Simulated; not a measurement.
# Sc: from a guess to a relaxed structure

Where does this trial cell of Sc go when cell and atoms are let free?

Computed with an electronic-structure code (DFT PBE, scalar-relativistic, plane waves, PAW, unless a step's input says otherwise).

2 further runs of the same task are left out: 1 that didn't finish, 1 set aside as unsound or not needed.

## Step 1: The structure to begin with

Symmetry: Pmmm, No. 47, orthorhombic system. The conventional cell has a = 2.525 Å, b = 3.509 Å, c = 14.000 Å, α = 90.00°, β = 90.00°, γ = 90.00°. Around Sc (site symmetry mmm) lie 2 Sc at 2.52 Å.

Structure file:

```
Sc
1.0
     2.52489    0.00000    0.00000
     0.00000    3.50879    0.00000
     0.00000    0.00000   14.00000
Sc
1
Direct
  0.00000 0.50000 0.50000
```

Recipe of the guess: random sheet by layer group and Wyckoff sites. The dimensions are guesses.

It is a sheet, periodic along a and b, with vacuum along c; volumes and pressures of the box carry no meaning, and space groups named for it are those of the box.

## Step 2: The guess as it stands, on a coarse mesh

input.yaml

```yaml
crystal:
  lattice:
    - [2.524895, 0.0, 0.0]
    - [0.0, 3.508792, 0.0]
    - [0.0, 0.0, 14.0]
  atoms:
    - { symbol: Sc, position: [0.0, 0.5, 0.5] }
  periodic: [true, true, false]
basis:
  ecutwfc: 420
kpoints:
  mp_grid: { grid: [6, 6, 1] }
hamiltonian:
  xc: pbe
scf:
  occupations: { method: gaussian, width: 0.1 }
  lower_state_search: "off"
output:
  forces: true
  stress: true
  eigenvalues: true
```

Started as:

```console
dft run input.yaml --threads 1 --pin off --max-ram 2048MiB --backend cpu --events-out ev --progress --plain --runs-dir out
```

Log (excerpt; [...] marks lines left out):

```text
[...]
SCF converged after 7 iterations
Free energy (F): -2133.640565 eV
[...]
E sigma→0 (E₀):  -2133.631990 eV
Entropy (-TS):   -0.017151 eV (-17.151 meV/atom)
Fermi energy:    -3.322491 eV
[...]
--- Forces (eV/Å), atoms counted from 1 ---
  atom   1  Sc     0.00000000     0.00000000     0.00000000
[...]
--- 2D stress c σ (N/m, compression-positive) ---
        4.795315       0.000000       0.000000
        0.000000      -3.842702       0.000000
        0.000000       0.000000       0.000000
  P = ½ c Tr σ = 0.4763 N/m
--- Band table (eV; the first three rows and the last of 16) ---
  k-point 0: bands = ["-53.0685", "-31.8790", "-31.6098", "-30.5755", "-6.5565", "-3.8755", "-3.2447", "-3.0533", "-1.4263", "-0.2312"]
[...]
```

Wall time 2.7 s (1 thread of Arm Neoverse V2, shared host); peak memory 0.36 GiB.

Read-out: largest force 0.00 eV/Å, gap on this mesh none (metal). A cheap, loose relaxation comes first.

## Step 3: Coarse relaxation

input.yaml: that of step 2 with these lines changed.

```diff
@@ -21 +21,6 @@
   eigenvalues: true
+relax:
+  adjacent_minimum: "off"
+  f_tol: 0.04
+  max_steps: 70
+  cell: { stress_2d_tol: 0.16 }
```

Started as:

```console
dft run input.yaml --threads 1 --pin off --max-ram 2048MiB --backend cpu --events-out ev --progress --plain --runs-dir out
```

Log:

```text
Warning: crystal.periodic: the lattice vector that does not repeat stood 0.000° off the slab's normal, 14.000 Å along it as the deck builds it. The run solves the slab on a vector along the normal, 23.800 Å long, with every atom where it was (on the deck's vector they left 14.00 Å outside them, and the widest stretch free of ions among them is 0.00 Å). A fractional position that the run reports is one of the run's cell, which starts as this one, and not of the deck's: it goes into a deck with that cell's vectors. The slab on that cell runs as it stands in a deck that lists each atom with its symbol and moment, types crystal.periodic and leaves out crystal.checkpoint, crystal.saddle_side, crystal.structure_sha256, crystal.space_group, crystal.setting, crystal.reduce_to_primitive, crystal.supercell, crystal.defects and each atom's wyckoff. Where those keys changed the vectors of the plane, lay the indices of each lattice_plane and lattice_line anew on these rows. Along the normal they count this vector already. An outside_sphere can name other atoms there (type this run's as sites). In the order of the run's atom list the slab is: crystal.lattice: [[2.524895, 0.0, 0.0], [0.0, 3.508792, 0.0], [0.0, 0.0, 23.8]]; position: [0.0, 0.5, 0.29411764705882354];
Warning: RAYON_NUM_THREADS=1 ignored (pool sized by the plan → 1); use --threads N
crystal.periodic: the lattice vector that does not repeat stood 0.000° off the slab's normal, 14.000 Å along it as the deck builds it. The run solves the slab on a vector along the normal, 23.800 Å long, with every atom where it was (on the deck's vector they left 14.00 Å outside them, and the widest stretch free of ions among them is 0.00 Å). A fractional position that the run reports is one of the run's cell, which starts as this one, and not of the deck's: it goes into a deck with that cell's vectors. The slab on that cell runs as it stands in a deck that lists each atom with its symbol and moment, types crystal.periodic and leaves out crystal.checkpoint, crystal.saddle_side, crystal.structure_sha256, crystal.space_group, crystal.setting, crystal.reduce_to_primitive, crystal.supercell, crystal.defects and each atom's wyckoff. Where those keys changed the vectors of the plane, lay the indices of each lattice_plane and lattice_line anew on these rows. Along the normal they count this vector already. An outside_sphere can name other atoms there (type this run's as sites). In the order of the run's atom list the slab is: crystal.lattice: [[2.524895, 0.0, 0.0], [0.0, 3.508792, 0.0], [0.0, 0.0, 23.8]]; position: [0.0, 0.5, 0.29411764705882354];
Engine: dft, aarch64-unknown-linux-gnu
Pseudopotentials: kind: paw
Pseudopotential: Sc, paw, valence charge 11, recommended cutoff 420 eV (normal), Sc.paw
Functional definition: PBE
  parameter kappa = 0.804
  parameter beta = 0.06672455060314922
  exchange = pbe_x(kappa = kappa, mu = beta*pi^2/3)
  correlation = pbe_c(beta = beta)
Crystal: 1 atoms, lattice volume = 210.852 Å³
Basis set: ecut = 420 eV, 4129 PW (Γ), exchange–correlation on 36×48×320 points (8 copies of the dense FFT grid, shifted against one another)
Bands: 10, of which v1, the nominal top of the filled ones, is band 6 counted from 1 (5 counted from 0)
Symmetry: 8 space group operations
Space group: Pmmm (ITA 47), of the structure as read, at distance tolerance 6.0e-5 Å
k-points: 16 of 36
Non-local potential: Sc, projectors of the file, l = 0: 3, l = 1: 2, l = 2: 3, l = 3: 1
PAW form: soft (Blöchl's): semilocal exchange-correlation on the pseudo side does not see the compensation charge
PAW one-centre angular grid: Sc, 590 points (default); XC on 64 Gauss nodes
Initial density: superposition of atomic densities (neutral atoms: chi_scale 0, normalization atom), corrected by the library's trained network
Initial wavefunctions: pseudopotential atomic-orbital guess
Functional: x = pbe(κ = 0.804, μ = 0.2195149727645171), c = pbe(β = 0.06672455060314922)
SCF iter   1: F=—  HF=-2133.634790 eV  |F-HF|=—  |Δ(HF+E_count)|=         —  Δρ=2.46e-3  dr2=1.76e-2  ethr=1.77e-3  ⟨swp⟩=6.4  Hψ=1195  notcnv=0
preconditioner: auto → LDOS  [metal: Δε(μ)=0.065 eV  Ē_g=2.752 eV  σ=0.100 eV  W_gap=0.33  n_scr=12 (ndim 8)  ℏωp=4.4 eV  f_vac=0.760  D(μ)=3.77/eV (n_scr^D=14)  β→1.0]
SCF iter   2: F=—  HF=-2133.639294 eV  |F-HF|=—  |Δ(HF+E_count)|=   4.50e-3  Δρ=1.40e-3  dr2=5.25e-3  ethr=1.60e-4  ⟨swp⟩=2.2  Hψ=384  notcnv=0
SCF iter   3: F=—  HF=-2133.640356 eV  |F-HF|=—  |Δ(HF+E_count)|=   1.06e-3  Δρ=3.39e-4  dr2=5.29e-4  ethr=4.78e-5  ⟨swp⟩=2.4  Hψ=226  notcnv=0
SCF iter   4: F=—  HF=-2133.640564 eV  |F-HF|=—  |Δ(HF+E_count)|=   2.08e-4  Δρ=1.44e-4  dr2=5.83e-5  ethr=4.81e-6  ⟨swp⟩=2.3  Hψ=205  notcnv=0
SCF iter   5: F=—  HF=-2133.640560 eV  |F-HF|=—  |Δ(HF+E_count)|=   3.97e-6  Δρ=4.13e-5  dr2=4.82e-6  ethr=5.30e-7  ⟨swp⟩=2.4  Hψ=202  notcnv=0
SCF iter   6: F=—  HF=-2133.640565 eV  |F-HF|=—  |Δ(HF+E_count)|=   4.39e-6  Δρ=1.05e-5  dr2=3.04e-7  ethr=4.38e-8  ⟨swp⟩=2.6  Hψ=218  notcnv=0
iter 7 did not close the SCF: its close was put off until two iterations running show no level that it waits for move by more than its bar (scf_convergence_deferred on its scf_iter line)
SCF iter   7: F=-2133.640565 eV  HF=-2133.640565 eV  |F-HF|=3.79e-8  |Δ(HF+E_count)|=   5.76e-7  Δρ=2.79e-6  dr2=2.01e-8  ethr=9.09e-10  ⟨swp⟩=9.8  Hψ=923  notcnv=0
SCF iter   8: F=-2133.640565 eV  HF=-2133.640565 eV  |F-HF|=2.57e-9  |Δ(HF+E_count)|=   4.24e-8  Δρ=7.79e-7  dr2=1.45e-9  ethr=1.83e-10  ⟨swp⟩=2.4  Hψ=516  notcnv=0
SCF 1 converged in 8 iterations: F = -2133.640565 eV  dr2 = 1.45e-9
relax step   1: F+E_penalty+E_count = -2133.64056512 eV  Δ(F+E_penalty+E_count) = +0.000e0 eV  max|allowed force component| = 0.000e0 eV/Å  Δτ_max = 0.0000 Å  P = +0.476 N/m  Ω = 210.852 Å³  fix = [c, alpha, beta]  reactions: c +0.000 N/m  (8 SCF iters, dr2 threshold 1.00e-7 eV, accepted)
Crystal: 1 atoms, lattice volume = 207.471 Å³
Basis set: ecut = 420 eV, 4081 PW (Γ), exchange–correlation on 36×48×320 points (8 copies of the dense FFT grid, shifted against one another)
Initial density: handed on by an earlier stage of this run
Initial wavefunctions: those handed on with the density
iter 1 solved again at ethr=5.74e-4 eV; its pass at ethr=3.10e-3 eV (dr2=6.31e-2 eV) is discarded
SCF iter   1: F=—  HF=-2133.817197 eV  |F-HF|=—  |Δ(HF+E_count)|=         —  Δρ=3.80e-3  dr2=6.33e-2  ethr=5.74e-4  ⟨swp⟩=1.7  Hψ=1380  notcnv=0
preconditioner: auto → LDOS  [metal: Δε(μ)=0.077 eV  Ē_g=2.722 eV  σ=0.100 eV  W_gap=0.39  n_scr=12 (ndim 8)  ℏωp=4.5 eV  f_vac=0.764  D(μ)=3.54/eV (n_scr^D=12)  β→1.0]
SCF iter   2: F=—  HF=-2133.804594 eV  |F-HF|=—  |Δ(HF+E_count)|=   1.26e-2  Δρ=2.80e-3  dr2=2.65e-2  ethr=5.74e-4  ⟨swp⟩=2.2  Hψ=262  notcnv=0
SCF iter   3: F=—  HF=-2133.806521 eV  |F-HF|=—  |Δ(HF+E_count)|=   1.93e-3  Δρ=3.26e-4  dr2=4.59e-4  ethr=2.41e-4  ⟨swp⟩=2.2  Hψ=267  notcnv=0
SCF iter   4: F=—  HF=-2133.806711 eV  |F-HF|=—  |Δ(HF+E_count)|=   1.89e-4  Δρ=1.16e-4  dr2=4.40e-5  ethr=4.18e-6  ⟨swp⟩=2.8  Hψ=228  notcnv=0
SCF iter   5: F=—  HF=-2133.806722 eV  |F-HF|=—  |Δ(HF+E_count)|=   1.19e-5  Δρ=3.41e-5  dr2=4.29e-6  ethr=4.00e-7  ⟨swp⟩=2.1  Hψ=202  notcnv=0
SCF iter   6: F=—  HF=-2133.806726 eV  |F-HF|=—  |Δ(HF+E_count)|=   3.71e-6  Δρ=8.94e-6  dr2=2.44e-7  ethr=3.90e-8  ⟨swp⟩=2.6  Hψ=226  notcnv=0
SCF iter   7: F=-2133.806727 eV  HF=-2133.806727 eV  |F-HF|=3.45e-8  |Δ(HF+E_count)|=   4.21e-7  Δρ=3.17e-6  dr2=1.87e-8  ethr=9.09e-10  ⟨swp⟩=8.2  Hψ=875  notcnv=0
the search or the solves at the SCF's close seem to have found levels that the self-consistency loop had missed (the run counts 1). By its estimate they hold under 1e-12 electrons; where the run keeps them, the occupations were computed again with them
SCF 2 converged in 7 iterations: F = -2133.806727 eV  dr2 = 1.87e-8
relax step   2: F+E_penalty+E_count = -2133.80672663 eV  Δ(F+E_penalty+E_count) = -1.662e-1 eV  max|allowed force component| = 0.000e0 eV/Å  Δτ_max = 0.0000 Å  P = +0.289 N/m  Ω = 207.471 Å³  energy of the carried Pulay correction = +1.160e-4 eV  fix = [c, alpha, beta]  reactions: c +0.000 N/m  (7 SCF iters, dr2 threshold 1.00e-7 eV, accepted)
Crystal: 1 atoms, lattice volume = 203.701 Å³
Basis set: ecut = 420 eV, 3993 PW (Γ), exchange–correlation on 36×48×320 points (8 copies of the dense FFT grid, shifted against one another)
iter 1 solved again at ethr=9.46e-4 eV; its pass at ethr=3.10e-3 eV (dr2=1.04e-1 eV) is discarded
SCF iter   1: F=—  HF=-2133.926696 eV  |F-HF|=—  |Δ(HF+E_count)|=         —  Δρ=5.33e-3  dr2=1.04e-1  ethr=9.46e-4  ⟨swp⟩=1.7  Hψ=1372  notcnv=0
preconditioner: auto → LDOS  [metal: Δε(μ)=0.017 eV  Ē_g=2.737 eV  σ=0.100 eV  W_gap=0.09  n_scr=12 (ndim 8)  ℏωp=4.5 eV  f_vac=0.762  D(μ)=5.66/eV (n_scr^D=30)  β→1.0]
SCF iter   2: F=—  HF=-2133.898025 eV  |F-HF|=—  |Δ(HF+E_count)|=   2.87e-2  Δρ=4.84e-3  dr2=6.38e-2  ethr=9.46e-4  ⟨swp⟩=2.8  Hψ=289  notcnv=0
SCF iter   3: F=—  HF=-2133.908522 eV  |F-HF|=—  |Δ(HF+E_count)|=   1.05e-2  Δρ=7.87e-4  dr2=3.18e-3  ethr=5.80e-4  ⟨swp⟩=2.2  Hψ=278  notcnv=0
SCF iter   4: F=—  HF=-2133.908769 eV  |F-HF|=—  |Δ(HF+E_count)|=   2.46e-4  Δρ=3.49e-4  dr2=3.40e-4  ethr=2.89e-5  ⟨swp⟩=2.4  Hψ=200  notcnv=0
SCF iter   5: F=—  HF=-2133.909187 eV  |F-HF|=—  |Δ(HF+E_count)|=   4.18e-4  Δρ=1.19e-4  dr2=3.41e-5  ethr=3.09e-6  ⟨swp⟩=2.2  Hψ=214  notcnv=0
SCF iter   6: F=—  HF=-2133.909275 eV  |F-HF|=—  |Δ(HF+E_count)|=   8.81e-5  Δρ=3.97e-5  dr2=5.80e-6  ethr=3.10e-7  ⟨swp⟩=2.6  Hψ=239  notcnv=0
SCF iter   7: F=—  HF=-2133.909276 eV  |F-HF|=—  |Δ(HF+E_count)|=   1.17e-6  Δρ=1.21e-5  dr2=2.23e-7  ethr=5.28e-8  ⟨swp⟩=2.8  Hψ=237  notcnv=0
SCF iter   8: F=—  HF=-2133.909277 eV  |F-HF|=—  |Δ(HF+E_count)|=   5.86e-7  Δρ=5.06e-6  dr2=1.33e-7  ethr=9.09e-10  ⟨swp⟩=8.8  Hψ=899  notcnv=0
SCF iter   9: F=-2133.909277 eV  HF=-2133.909277 eV  |F-HF|=2.91e-8  |Δ(HF+E_count)|=   1.07e-7  Δρ=2.00e-6  dr2=2.90e-8  ethr=9.09e-10  ⟨swp⟩=4.7  Hψ=559  notcnv=0
the search or the solves at the SCF's close seem to have found levels that the self-consistency loop had missed (the run counts 3). By its estimate they hold under 1e-12 electrons; where the run keeps them, the occupations were computed again with them
SCF 3 converged in 9 iterations: F = -2133.909277 eV  dr2 = 2.90e-8
relax step   3: F+E_penalty+E_count = -2133.90927672 eV  Δ(F+E_penalty+E_count) = -1.026e-1 eV  max|allowed force component| = 0.000e0 eV/Å  Δτ_max = 0.0000 Å  P = +0.165 N/m  Ω = 203.701 Å³  energy of the carried Pulay correction = +2.425e-4 eV  fix = [c, alpha, beta]  reactions: c +0.000 N/m  (9 SCF iters, dr2 threshold 1.00e-7 eV, accepted)
[... 15 lines left out ...]
relax step   4: F+E_penalty+E_count = -2133.98537243 eV  Δ(F+E_penalty+E_count) = -7.610e-2 eV  max|allowed force component| = 0.000e0 eV/Å  Δτ_max = 0.0000 Å  P = +0.242 N/m  Ω = 198.898 Å³  energy of the carried Pulay correction = +3.929e-4 eV  fix = [c, alpha, beta]  reactions: c +0.000 N/m  (9 SCF iters, dr2 threshold 1.00e-7 eV, accepted)
[... 18 lines left out ...]
relax step   5: F+E_penalty+E_count = -2134.00392431 eV  Δ(F+E_penalty+E_count) = -1.855e-2 eV  max|allowed force component| = 0.000e0 eV/Å  Δτ_max = 0.0000 Å  P = +0.636 N/m  Ω = 194.264 Å³  energy of the carried Pulay correction = +5.466e-4 eV  fix = [c, alpha, beta]  reactions: c +0.000 N/m  (10 SCF iters, dr2 threshold 1.00e-7 eV, accepted)
[... 13 lines left out ...]
relax step   6: F+E_penalty+E_count = -2134.01140346 eV  Δ(F+E_penalty+E_count) = -7.479e-3 eV  max|allowed force component| = 0.000e0 eV/Å  Δτ_max = 0.0000 Å  P = +0.102 N/m  Ω = 198.920 Å³  energy of the carried Pulay correction = +4.290e-4 eV  fix = [c, alpha, beta]  reactions: c +0.000 N/m  (8 SCF iters, dr2 threshold 1.00e-7 eV, accepted)
[... 10 lines left out ...]
relax step   7: F+E_penalty+E_count = -2134.01159763 eV  Δ(F+E_penalty+E_count) = -1.942e-4 eV  max|allowed force component| = 0.000e0 eV/Å  Δτ_max = 0.0000 Å  P = +0.038 N/m  Ω = 199.504 Å³  energy of the carried Pulay correction = +4.183e-4 eV  fix = [c, alpha, beta]  reactions: c +0.000 N/m  (5 SCF iters, dr2 threshold 9.51e-8 eV, accepted)
Basis set: ecut = 420 eV, 3891 PW (Γ), exchange–correlation on 40×40×320 points (8 copies of the dense FFT grid, shifted against one another)
Initial wavefunctions: pseudopotential atomic-orbital guess (no wavefunctions were taken with the density)
iter 1 solved again at ethr=4.06e-7 eV; its pass at ethr=3.10e-3 eV (dr2=4.47e-5 eV) is discarded
SCF iter   1: F=—  HF=-2134.011884 eV  |F-HF|=—  |Δ(HF+E_count)|=         —  Δρ=5.36e-5  dr2=7.89e-7  ethr=4.06e-7  ⟨swp⟩=5.3  Hψ=1782  notcnv=0
preconditioner: auto → LDOS  [metal: Δε(μ)=0.016 eV  Ē_g=2.809 eV  σ=0.100 eV  W_gap=0.09  n_scr=12 (ndim 8)  ℏωp=4.6 eV  f_vac=0.758  D(μ)=6.27/eV (n_scr^D=46)  β→1.0]
SCF iter   2: F=—  HF=-2134.011866 eV  |F-HF|=—  |Δ(HF+E_count)|=   1.81e-5  Δρ=9.54e-6  dr2=2.18e-7  ethr=7.17e-9  ⟨swp⟩=2.8  Hψ=283  notcnv=0
SCF iter   3: F=—  HF=-2134.011866 eV  |F-HF|=—  |Δ(HF+E_count)|=   1.81e-8  Δρ=4.58e-6  dr2=5.07e-8  ethr=1.98e-9  ⟨swp⟩=3.4  Hψ=299  notcnv=0
SCF iter   4: F=—  HF=-2134.011866 eV  |F-HF|=—  |Δ(HF+E_count)|=   4.41e-8  Δρ=2.02e-6  dr2=9.44e-9  ethr=4.61e-10  ⟨swp⟩=2.8  Hψ=229  notcnv=0
SCF iter   5: F=—  HF=-2134.011866 eV  |F-HF|=—  |Δ(HF+E_count)|=   9.98e-9  Δρ=1.21e-6  dr2=3.72e-9  ethr=8.59e-11  ⟨swp⟩=2.8  Hψ=259  notcnv=0
SCF iter   6: F=—  HF=-2134.011866 eV  |F-HF|=—  |Δ(HF+E_count)|=   2.12e-8  Δρ=3.78e-7  dr2=3.43e-10  ethr=3.39e-11  ⟨swp⟩=2.2  Hψ=202  notcnv=0
SCF iter   7: F=-2134.011866 eV  HF=-2134.011866 eV  |F-HF|=2.64e-10  |Δ(HF+E_count)|=   1.65e-9  Δρ=1.47e-7  dr2=3.48e-11  ethr=1.00e-12  ⟨swp⟩=8.2  Hψ=817  notcnv=0
SCF 8 converged in 7 iterations: F = -2134.011866 eV  dr2 = 3.48e-11
relax step   8: F+E_penalty+E_count = -2134.01186578 eV  Δ(F+E_penalty+E_count) = -2.681e-4 eV  max|allowed force component| = 0.000e0 eV/Å  Δτ_max = 0.0000 Å  P = +0.050 N/m  Ω = 199.504 Å³  fix = [c, alpha, beta]  reactions: c +0.000 N/m  stress off target by 9.94e-2 N/m on what of the cell is left free  SCF on the basis re-selected at this cell (its energy is not comparable with the rows above)  (7 SCF iters)
basis re-selected at this cell: Δ(F+E_penalty+E_count) = -2.681e-4 eV, ΔP = +0.012 N/m vs the last step (what re-selecting the basis moved, of the pressure what is left beyond the Pulay correction that the steps carried, after the strain that the cell walked since its last selection, with what the two solves' SCF thresholds leave and, on support functions, any second-order correction that the steps lacked; it is no measure of the basis error at this ecutwfc). The dense FFT grid was sized anew with the basis: this SCF ran on 20×20×160 points, the steps before it on 18×24×160, so part of this shift can come from that change (see relax.cell in the input reference). This SCF's stress stands 9.94e-2 N/m from its target on what of the cell is left free (relax.cell.stress_2d_tol is 1.60e-1 N/m) and its largest allowed force component is 0.00e0 eV/Å (relax.f_tol is 4.00e-2 eV/Å): within both
SCF converged after 7 iterations
Free energy (F): -2134.011866 eV
Harris-Foulkes:  -2134.011866 eV  (|F-HF|=2.64e-10)
Internal energy: -2133.980498 eV  (E = F + TS)
E sigma→0 (E₀):  -2133.996182 eV
Entropy (-TS):   -0.031368 eV (-31.368 meV/atom)
Fermi energy:    -3.688895 eV
--- Per-component energies (eV) ---
  E_band       = -313.755638
  E_kinetic    = 260.265538
  E_local      = -7849.986089  (includes V_loc(G=0)·N_el)
  E_nonlocal   = 85.796834
  E_hartree    = 3717.366092
  E_xc         = -102.802936
  E_vxc        = -127.096262  (∫ρ·V_xc dr)
  E_paw        = -956.374781  (= ΣΔE_a)
  E_vpaw       = -117.467749  (= ΣTr[D̂ρ^β])
  E_aug_tail   = 0.000010  (compensation charges beyond the density's cutoff)
  E_ewald      = 2711.754835
  E_smearing   = -0.031368  (= −TS)
  E_closure    = 0.000000  (closes the sum)
  Σ components = -2134.011866   (vs F -2134.011866, Δ=0.00e0)
--- Forces (eV/Å), atoms counted from 1 ---
  atom   1  Sc     0.00000000    -0.00000000     0.00000000
  max |Σ_I F_I| component: 2.52e-29 eV/Å
--- 2D stress c σ (N/m, compression-positive) ---
        0.099447      -0.000000       0.000000
       -0.000000       0.000727       0.000000
        0.000000       0.000000       0.000000
  P = ½ c Tr σ = 0.0501 N/m
--- Band table (eV; the first three rows and the last of 16) ---
  k-point 0: bands = ["-53.5391", "-32.3481", "-31.7745", "-31.7669", "-7.3622", "-4.0884", "-3.7043", "-3.5496", "-0.8075", "-0.7900"]
  k-point 1: bands = ["-53.5195", "-32.3303", "-31.9328", "-31.7534", "-6.7557", "-3.7720", "-3.6728", "-3.1924", "-1.0233", "-0.7257"]
  k-point 2: bands = ["-53.4800", "-32.2944", "-32.2398", "-31.7262", "-5.2862", "-3.9054", "-3.2039", "-2.3120", "-0.9574", "-0.5937"]
  k-point 15: bands = ["-53.3820", "-32.3063", "-32.2990", "-32.2089", "-5.1241", "-3.0004", "-2.9815", "-1.2437", "1.2102", "1.8923"]
--- Relaxed structure (7 steps of the walk, 7 accepted, 1 SCFs on fresh bases) ---
  F+E_penalty+E_count = -2134.01186578 eV   max|allowed force component| = 0.000e0 eV/Å   (the final SCF, on the basis selected at the relaxed cell)
  cell:  # Å, volume = 199.5044 Å³
    - [2.891600095626507, 0.0, 0.0]
    - [0.0, 2.8989264793205747, 0.0]
    - [0.0, 0.0, 23.8]
  atoms:
    - { symbol: Sc, position: [0.0, 0.49999999999999994, 0.2941176470588235] }
```

Run time: 22 s. Hardware: 1 thread of Arm Neoverse V2, shared host; peak memory 0.38 GiB.

The steps of the relaxation:

```csv
step,energy from step 1 (eV/cell),largest force component (eV/Å),area (Å²)
1,0.0000,0.0000,8.859
2,-0.1662,0.0000,8.717
3,-0.2687,0.0000,8.559
4,-0.3448,0.0000,8.357
5,-0.3634,0.0000,8.162
6,-0.3708,0.0000,8.358
7,-0.3710,0.0000,8.383
8,-0.3713,0.0000,8.383
```

Step 1 is the start. The plane-wave basis is chosen anew at step 8, where the geometry repeats and the energy can jump. The program itself set the box along c to 23.8 Å, to cut off the images.

```csv
,before,after
a (Å),2.525,2.892
b (Å),3.509,2.899
γ (°),90.0,90.0
area (Å²/atom),8.86,8.38
thickness between outermost nuclei (Å),0.00,0.00
shortest distance (Å),2.525,2.892
layer group,pmmm (No. 37),p4/mmm (No. 61)
```

[end of part 1 of 2]
